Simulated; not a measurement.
# CoSi3: magnetic states, part 2 of 2

This session on CoSi3 sets out to relax the cell, then find which magnetic order is lowest.

DFT PBEsol, scalar-relativistic, plane waves, PAW for the base; runs at other levels say so in their headings and inputs. Steps at another level of theory say so in their titles or inputs.

## Step 4: Start: no spin polarisation

input.yaml reads:

```yaml
crystal:
  lattice:
    - [3.6463453663, 0.0, 0.0]
    - [0.0, 3.6463453663, 0.0]
    - [0.0, 0.0, 3.6463453663]
  atoms:
    - { symbol: Si, position: [0.0, 0.5, 0.5] }
    - { symbol: Si, position: [0.5, 0.0, 0.5] }
    - { symbol: Si, position: [0.5, 0.5, 0.0] }
    - { symbol: Co, position: [0.0, 0.0, 0.0] }
basis:
  ecutwfc: 420
kpoints:
  mp_grid: { grid: [12, 12, 12] }
hamiltonian:
  xc: pbesol
scf:
  occupations: { method: gaussian, width: 0.1 }
  lower_state_search: "off"
output:
  forces: true
  stress: true
  eigenvalues: true
```

Started as:

```
$ dft run input.yaml --threads 1 --pin off --max-ram 2560MiB --backend cpu --events-out ev --progress --plain --runs-dir out
```

What it wrote (excerpt; [...] marks lines left out):

```text
Warning: RAYON_NUM_THREADS=1 ignored (pool sized by the plan → 1); use --threads N
[...]
Pseudopotentials: kind: paw
Pseudopotential: Si, paw, valence charge 4, recommended cutoff 420 eV (normal), Si.paw
Pseudopotential: Co, paw, valence charge 17, recommended cutoff 420 eV (normal), Co.paw
Functional definition: PBEsol
[...]
Crystal: 4 atoms, lattice volume = 48.481 Å³
Basis set: ecut = 420 eV, 949 PW (Γ), exchange–correlation on 50×50×50 points (8 copies of the dense FFT grid, shifted against one another)
Bands: 19, of which v1, the nominal top of the filled ones, is band 15 counted from 1 (14 counted from 0)
Symmetry: 48 space group operations
Space group: Pm-3m (ITA 221), of the structure as read, at distance tolerance 3.6e-5 Å
k-points: 84 of 1728
[...]
SCF iter   1: F=—  HF=-6956.820271 eV  |F-HF|=—  |Δ(HF+E_count)|=         —  Δρ=1.07e-2  dr2=2.67e-2  ethr=1.77e-3  ⟨swp⟩=5.6  Hψ=8060  notcnv=0
[...]
SCF converged after 7 iterations
Free energy (F): -6956.813784 eV
[...]
E sigma→0 (E₀):  -6956.806781 eV
Entropy (-TS):   -0.014007 eV (-3.502 meV/atom)
Fermi energy:    14.156520 eV
[...]
--- Forces (eV/Å), atoms counted from 1 ---
  atom   1  Si     0.00000000     0.00000000     0.00000000
  atom   2  Si    -0.00000000    -0.00000000    -0.00000000
  atom   3  Si    -0.00000000     0.00000000    -0.00000000
  atom   4  Co    -0.00000000    -0.00000000    -0.00000000
[...]
--- Stress (GPa, compression-positive) ---
       -0.021714       0.000000       0.000000
        0.000000      -0.021714       0.000000
        0.000000       0.000000      -0.021714
  P = ⅓ Tr σ = -0.0217 GPa (-0.217 kbar)
--- Band table (eV; the first three rows and the last of 84) ---
  k-point 0: bands = ["-80.2997", "-43.7646", "-43.7646", "-43.7646", "-0.7905", "8.9047", "8.9047", "9.2253", "9.2253", "9.2253", "12.2523", "12.2523", "12.2523", "13.0407", "14.7956", "14.7956", "18.2872", "18.2872", "18.2872"]
[...]
```

It took 1.6 s on 1 thread of AMD EPYC 9R45 (Zen 5), shared host; peak memory 0.42 GiB.

Result: -1739.2017 eV/atom at zero smearing, pressure -0.02 GPa and no gap on the mesh.

## Step 5: Start: large parallel starting moments

input.yaml, as its differences from that of step 4:

```diff
@@ -9,3 +9,3 @@
     - { symbol: Si, position: [0.5, 0.5, 0.0] }
-    - { symbol: Co, position: [0.0, 0.0, 0.0] }
+    - { symbol: Co, position: [0.0, 0.0, 0.0], spin: 3.5 }
 basis:
@@ -23 +23,4 @@
   eigenvalues: true
+  populations: true
+magnetization:
+  spin_polarized: true
```

Started as:

```
$ dft run input.yaml --threads 1 --pin off --max-ram 2560MiB --backend cpu --events-out ev --progress --plain --runs-dir out
```

What it wrote (excerpt; [...] marks lines left out):

```text
Warning: RAYON_NUM_THREADS=1 ignored (pool sized by the plan → 1); use --threads N
[...]
Pseudopotentials: kind: paw
Pseudopotential: Si, paw, valence charge 4, recommended cutoff 420 eV (normal), Si.paw
Pseudopotential: Co, paw, valence charge 17, recommended cutoff 420 eV (normal), Co.paw
Functional definition: PBEsol
[...]
Crystal: 4 atoms, lattice volume = 48.481 Å³
Basis set: ecut = 420 eV, 949 PW (Γ), exchange–correlation on 50×50×50 points (8 copies of the dense FFT grid, shifted against one another)
Bands: 21, of which v1, the nominal top of the filled ones, is band 15 counted from 1 (14 counted from 0)
Symmetry: 48 space group operations
Space group: Pm-3m (ITA 221), of the structure as read, at distance tolerance 3.6e-5 Å
Magnetic group: BNS 221.92 (UNI 1594), of the structure as read, at distance tolerance 3.6e-5 Å
k-points: 84 of 1728
[...]
Starting moments: Σ|m| = 3.5 μB on 1 of 4 sites
[...]
WARN: the starting moments were not kept: the SCF closed with an absolute magnetisation of 3.9e-6 μB, where they sum to 3.5 μB in size (1 site). That is at most 0.1 of that sum. Measured as dr2_m measures the in/out step, that magnetisation stands 3.1e-11 eV from none, at or under the [...]
Per-site moments (μB) at R_I (Å): [(6.515681617685074e-8, 1.0635716582117862), (6.51568166336492e-8, 1.0635716582117862), (6.515681618510648e-8, 1.0635716582117862), (3.425966793111784e-6, 1.0635716582117862)]
Free energy (F): -6956.813785 eV
[...]
E sigma→0 (E₀):  -6956.806781 eV
Entropy (-TS):   -0.014007 eV (-3.502 meV/atom)
Fermi energy:    14.156528 eV
[...]
--- Forces (eV/Å), atoms counted from 1 ---
  atom   1  Si     0.00000000     0.00000000    -0.00000000
  atom   2  Si    -0.00000000    -0.00000000    -0.00000000
  atom   3  Si    -0.00000000     0.00000000    -0.00000000
  atom   4  Co    -0.00000000     0.00000000    -0.00000000
[...]
--- Stress (GPa, compression-positive) ---
       -0.021825       0.000000       0.000000
        0.000000      -0.021825       0.000000
        0.000000       0.000000      -0.021825
  P = ⅓ Tr σ = -0.0218 GPa (-0.218 kbar)
--- Band table (eV; the first three rows and the last of 168) ---
[... band rows left out ...]
[...]
--- Löwdin populations: 4 sites ---
  site symbol       q [e]    m [muB]
     0     Si      3.9289     0.0000
     1     Si      3.9289     0.0000
     2     Si      3.9289     0.0000
     3     Co     16.6805     0.0000
  spilling = 0.018373 (of n_electrons = 29.000000)
```

Wall time 8 s (1 thread of AMD EPYC 9R45 (Zen 5), shared host); peak memory 0.48 GiB.

Read-out: -1739.2017 eV/atom at zero smearing, pressure -0.02 GPa and no gap on the mesh. The moments have vanished. The log warns that the starting moments were lost.

## Step 6: Magnetic start: antiferromagnetic, doubled cell, propagation vector (0, 0, 1/2)

input.yaml reads:

```yaml
crystal:
  lattice:
    - [3.6463453663, 0.0, 0.0]
    - [0.0, 3.6463453663, 0.0]
    - [0.0, 0.0, 7.2926907326]
  atoms:
    - { symbol: Si, position: [0.0, 0.5, 0.25] }
    - { symbol: Si, position: [0.5, 0.0, 0.25] }
    - { symbol: Si, position: [0.5, 0.5, 0.0] }
    - { symbol: Co, position: [0.0, 1.0, 1.0], spin: 2.0 }
    - { symbol: Si, position: [0.0, 0.5, 0.75] }
    - { symbol: Si, position: [0.5, 0.0, 0.75] }
    - { symbol: Si, position: [0.5, 0.5, 0.5] }
    - { symbol: Co, position: [0.0, 1.0, 0.5], spin: -2.0 }
basis:
  ecutwfc: 420
kpoints:
  mp_grid: { grid: [12, 12, 6] }
hamiltonian:
  xc: pbesol
scf:
  occupations: { method: gaussian, width: 0.1 }
  lower_state_search: "off"
output:
  forces: true
  stress: true
  eigenvalues: true
  populations: true
magnetization:
  spin_polarized: true
```

Started as:

```
$ dft run input.yaml --threads 1 --pin off --max-ram 2560MiB --backend cpu --events-out ev --progress --plain --runs-dir out
```

What it wrote (excerpt; [...] marks lines left out):

```text
Warning: RAYON_NUM_THREADS=1 ignored (pool sized by the plan → 1); use --threads N
[...]
Pseudopotentials: kind: paw
Pseudopotential: Si, paw, valence charge 4, recommended cutoff 420 eV (normal), Si.paw
Pseudopotential: Co, paw, valence charge 17, recommended cutoff 420 eV (normal), Co.paw
Functional definition: PBEsol
[...]
Crystal: 8 atoms, lattice volume = 96.962 Å³
Basis set: ecut = 420 eV, 1865 PW (Γ), exchange–correlation on 50×50×100 points (8 copies of the dense FFT grid, shifted against one another)
Bands: 39, of which v1, the nominal top of the filled ones, is band 29 counted from 1 (28 counted from 0)
Symmetry: 16 space group operations
Space group: P4/mmm (ITA 123), of the structure as read, at distance tolerance 4.6e-5 Å
Magnetic group: BNS 123.348 (UNI 1008), of the structure as read, at distance tolerance 4.6e-5 Å
k-points: 112 of 864
[...]
Starting moments: Σ|m| = 4 μB on 2 of 8 sites
Starting magnetic order: antiferromagnet; a translation exchanges its spin sublattices: spin-degenerate at every k-point
[...]
WARN: the starting moments were not kept: the SCF closed with an absolute magnetisation of 3.0e-5 μB, where they sum to 4 μB in size (2 sites). That is at most 0.1 of that sum. Measured as dr2_m measures the in/out step, that magnetisation stands 8.6e-10 eV from none, at or under the [...]
Fermi energy:    14.156523 eV
[...]
--- Forces (eV/Å), atoms counted from 1 ---
  atom   1  Si     0.00000000     0.00000000    -0.00000000
  atom   2  Si     0.00000000     0.00000000    -0.00000000
  atom   3  Si     0.00000000     0.00000000     0.00000000
  atom   4  Co    -0.00000000     0.00000000     0.00000000
  atom   5  Si     0.00000000    -0.00000000     0.00000000
  atom   6  Si     0.00000000     0.00000000     0.00000000
  atom   7  Si     0.00000000     0.00000000     0.00000000
  atom   8  Co    -0.00000000     0.00000000     0.00000000
[...]
--- Stress (GPa, compression-positive) ---
       -0.021752       0.000000       0.000000
        0.000000      -0.021752       0.000000
        0.000000       0.000000      -0.021745
  P = ⅓ Tr σ = -0.0218 GPa (-0.218 kbar)
--- Band table (eV; the first three rows and the last of 224) ---
[...]
--- Löwdin populations: 8 sites ---
  site symbol       q [e]    m [muB]
     0     Si      3.9289     0.0000
     1     Si      3.9289     0.0000
     2     Si      3.9289    -0.0000
     3     Co     16.6805    -0.0000
     4     Si      3.9289     0.0000
     5     Si      3.9289     0.0000
     6     Si      3.9289     0.0000
     7     Co     16.6805     0.0000
  spilling = 0.018373 (of n_electrons = 58.000000)
```

Wall time 17 s (1 thread of AMD EPYC 9R45 (Zen 5), shared host); peak memory 0.78 GiB.

This run gives -1739.2017 eV/atom at zero smearing, pressure -0.02 GPa and no gap on the mesh. The moments have vanished. The log warns that the starting moments were lost.

## Step 7: The magnetic starts in order of energy

All runs keep the base geometry. A propagation vector, in units of the reciprocal vectors, doubles the cell. Energies are extrapolated to zero smearing. The moments by site are integrated in spheres around the atoms, sized by the neighbour distance.

| start | ends | energy above the lowest (meV/atom) | site moments (μB) | gap on the mesh (eV) | pressure (GPa) | CPU time |
| --- | --- | --- | --- | --- | --- | --- |
| no spin | non-magnetic (imposed) | 0.00 | none | metal | 0.0 | 1.6 s |
| large parallel starting moments | non-magnetic | 0.00 | none over 0.05 | metal | 0.0 | 8 s |
| antiferromagnetic, doubled cell, propagation vector (0, 0, 1/2) | non-magnetic | 0.00 | none over 0.05 | metal | 0.0 | 17 s |

## Step 8: Magnetic start with r2SCAN: no spin polarisation

input.yaml reads:

```yaml
crystal:
  lattice:
    - [3.6463453663, 0.0, 0.0]
    - [0.0, 3.6463453663, 0.0]
    - [0.0, 0.0, 3.6463453663]
  atoms:
    - { symbol: Si, position: [0.0, 0.5, 0.5] }
    - { symbol: Si, position: [0.5, 0.0, 0.5] }
    - { symbol: Si, position: [0.5, 0.5, 0.0] }
    - { symbol: Co, position: [0.0, 0.0, 0.0] }
basis:
  ecutwfc: 500
kpoints:
  mp_grid: { grid: [12, 12, 12] }
hamiltonian:
  xc: r2scan
scf:
  occupations: { method: gaussian, width: 0.1 }
  lower_state_search: "off"
output:
  forces: true
  stress: true
  eigenvalues: true
```

Started as:

```
$ dft run input.yaml --threads 1 --pin off --max-ram 2560MiB --backend cpu --events-out ev --progress --plain --runs-dir out
```

What it wrote (excerpt; [...] marks lines left out):

```text
Warning: RAYON_NUM_THREADS=1 ignored (pool sized by the plan → 1); use --threads N
[...]
Pseudopotentials: kind: paw
Pseudopotential: Si, paw, valence charge 4, recommended cutoff 500 eV (meta_gga), Si.paw
Pseudopotential: Co, paw, valence charge 17, recommended cutoff 500 eV (meta_gga), Co.paw
Functional definition: r2SCAN
[...]
Crystal: 4 atoms, lattice volume = 48.481 Å³
Basis set: ecut = 500 eV, 1237 PW (Γ), exchange–correlation on 108×108×108 points (64 copies of the dense FFT grid, shifted against one another)
Bands: 19, of which v1, the nominal top of the filled ones, is band 15 counted from 1 (14 counted from 0)
Symmetry: 48 space group operations
Space group: Pm-3m (ITA 221), of the structure as read, at distance tolerance 3.6e-5 Å
k-points: 84 of 1728
[...]
SCF converged after 10 iterations
Free energy (F): -7046.937025 eV
[...]
E sigma→0 (E₀):  -7046.930388 eV
Entropy (-TS):   -0.013275 eV (-3.319 meV/atom)
Fermi energy:    14.293920 eV
[...]
--- Forces (eV/Å), atoms counted from 1 ---
  atom   1  Si     0.00000000     0.00000000     0.00000000
  atom   2  Si    -0.00000000     0.00000000     0.00000000
  atom   3  Si    -0.00000000     0.00000000    -0.00000000
  atom   4  Co     0.00000000     0.00000000     0.00000000
[...]
--- Stress (GPa, compression-positive) ---
       -2.246866       0.000000       0.000000
        0.000000      -2.246866       0.000000
        0.000000       0.000000      -2.246866
  P = ⅓ Tr σ = -2.2469 GPa (-22.469 kbar)
--- Band table (eV; the first three rows and the last of 84) ---
  k-point 0: bands = ["-84.0003", "-45.8779", "-45.8779", "-45.8779", "-1.5866", "8.8034", "8.8034", "8.9289", "8.9289", "8.9289", "12.2877", "12.2877", "12.2877", "13.0614", "14.9765", "14.9765", "18.6328", "18.6328", "18.6328"]
[...]
```

It took 4 s on 1 thread of AMD EPYC 9R45 (Zen 5), shared host; peak memory 0.51 GiB.

Result: -1761.7326 eV/atom at zero smearing, pressure -2.25 GPa and no gap on the mesh.

## Step 9: Magnetic start with r2SCAN: large parallel starting moments

input.yaml, as its differences from that of step 8:

```diff
@@ -9,3 +9,3 @@
     - { symbol: Si, position: [0.5, 0.5, 0.0] }
-    - { symbol: Co, position: [0.0, 0.0, 0.0] }
+    - { symbol: Co, position: [0.0, 0.0, 0.0], spin: 3.5 }
 basis:
@@ -23 +23,4 @@
   eigenvalues: true
+  populations: true
+magnetization:
+  spin_polarized: true
```

Started as:

```
$ dft run input.yaml --threads 1 --pin off --max-ram 2560MiB --backend cpu --events-out ev --progress --plain --runs-dir out
```

What it wrote (excerpt; [...] marks lines left out):

```text
Warning: RAYON_NUM_THREADS=1 ignored (pool sized by the plan → 1); use --threads N
[...]
Pseudopotentials: kind: paw
Pseudopotential: Si, paw, valence charge 4, recommended cutoff 500 eV (meta_gga), Si.paw
Pseudopotential: Co, paw, valence charge 17, recommended cutoff 500 eV (meta_gga), Co.paw
Functional definition: r2SCAN
[...]
Crystal: 4 atoms, lattice volume = 48.481 Å³
Basis set: ecut = 500 eV, 1237 PW (Γ), exchange–correlation on 108×108×108 points (64 copies of the dense FFT grid, shifted against one another)
Bands: 21, of which v1, the nominal top of the filled ones, is band 15 counted from 1 (14 counted from 0)
Symmetry: 48 space group operations
Space group: Pm-3m (ITA 221), of the structure as read, at distance tolerance 3.6e-5 Å
Magnetic group: BNS 221.92 (UNI 1594), of the structure as read, at distance tolerance 3.6e-5 Å
k-points: 84 of 1728
[...]
Starting moments: Σ|m| = 3.5 μB on 1 of 4 sites
[...]
Free energy (F): -7046.962759 eV
[...]
E sigma→0 (E₀):  -7046.957280 eV
Entropy (-TS):   -0.010958 eV (-2.739 meV/atom)
Fermi energy:    14.369501 eV
[...]
--- Forces (eV/Å), atoms counted from 1 ---
  atom   1  Si     0.00000000     0.00000000     0.00000000
  atom   2  Si    -0.00000000     0.00000000    -0.00000000
  atom   3  Si     0.00000000     0.00000000     0.00000000
  atom   4  Co    -0.00000000     0.00000000     0.00000000
[...]
--- Stress (GPa, compression-positive) ---
       -0.991537       0.000000       0.000000
        0.000000      -0.991537       0.000000
        0.000000       0.000000      -0.991537
  P = ⅓ Tr σ = -0.9915 GPa (-9.915 kbar)
--- Band table (eV; the first three rows and the last of 168) ---
[... band rows left out ...]
[...]
--- Löwdin populations: 4 sites ---
  site symbol       q [e]    m [muB]
     0     Si      3.9341     0.0282
     1     Si      3.9341     0.0282
     2     Si      3.9341     0.0282
     3     Co     16.6233     0.8778
  spilling = 0.019805 (of n_electrons = 29.000000)
```

Run time: 20 s. Hardware: 1 thread of AMD EPYC 9R45 (Zen 5), shared host; peak memory 0.59 GiB.

Read-out: -1761.7393 eV/atom at zero smearing, pressure -0.99 GPa and no gap on the mesh. Site moments in spheres: Co +0.94 μB; cell moment 0.92 μB. The log warns that the state wasn't tested for a lower one.

## Step 10: Which state is lowest with r2SCAN

All runs keep the base geometry. Energies are extrapolated to zero smearing. The moments by site are integrated in spheres around the atoms, sized by the neighbour distance.

| start | ends | energy above the lowest (meV/atom) | site moments (μB) | gap on the mesh (eV) | pressure (GPa) | CPU time |
| --- | --- | --- | --- | --- | --- | --- |
| large parallel starting moments | ferromagnetic | 0.00 | Co +0.94 | metal | -1.0 | 20 s |
| no spin | non-magnetic (imposed) | 6.72 | none | metal | -2.2 | 4 s |

## Step 11: Summary of results

The summary covers parts 1 to 2. Changes of volume or cell count from the first structure of part 1.

```
                                                               quantity                                                                      value
                                                           relaxed cell  a = 3.646 Å, b = 3.646 Å, c = 3.646 Å, α = 90.00°, β = 90.00°, γ = 90.00°
                                                   space group (0.01 Å)                                                            Pm-3m (No. 221)
                                                                 volume                                                              12.12 Å³/atom
formation energy (elements from runs with the same settings, not shown)                                                              +0.17 eV/atom
                                                         magnetic state                                  non-magnetic from all starts in the table
                                               lowest state with r2SCAN                                  ferromagnetic; moments Co +0.94 μB; metal
```

What this shows: The cell shrank by 3.2 % in volume on relaxing. All starts in the table end without moments: as far as tried, the cell is non-magnetic at this level. The lowest state with r2SCAN is ferromagnetic, with site moments Co +0.94 μB; the best non-magnetic state lies 6.72 meV/atom higher. Only these starts were tried, so a lower state is not ruled out. Other magnetic orders or occupations could lie lower; they were not searched in full. Some metallic runs here have no spin polarisation while others do; where cell and settings agree, the difference is what magnetism gains.
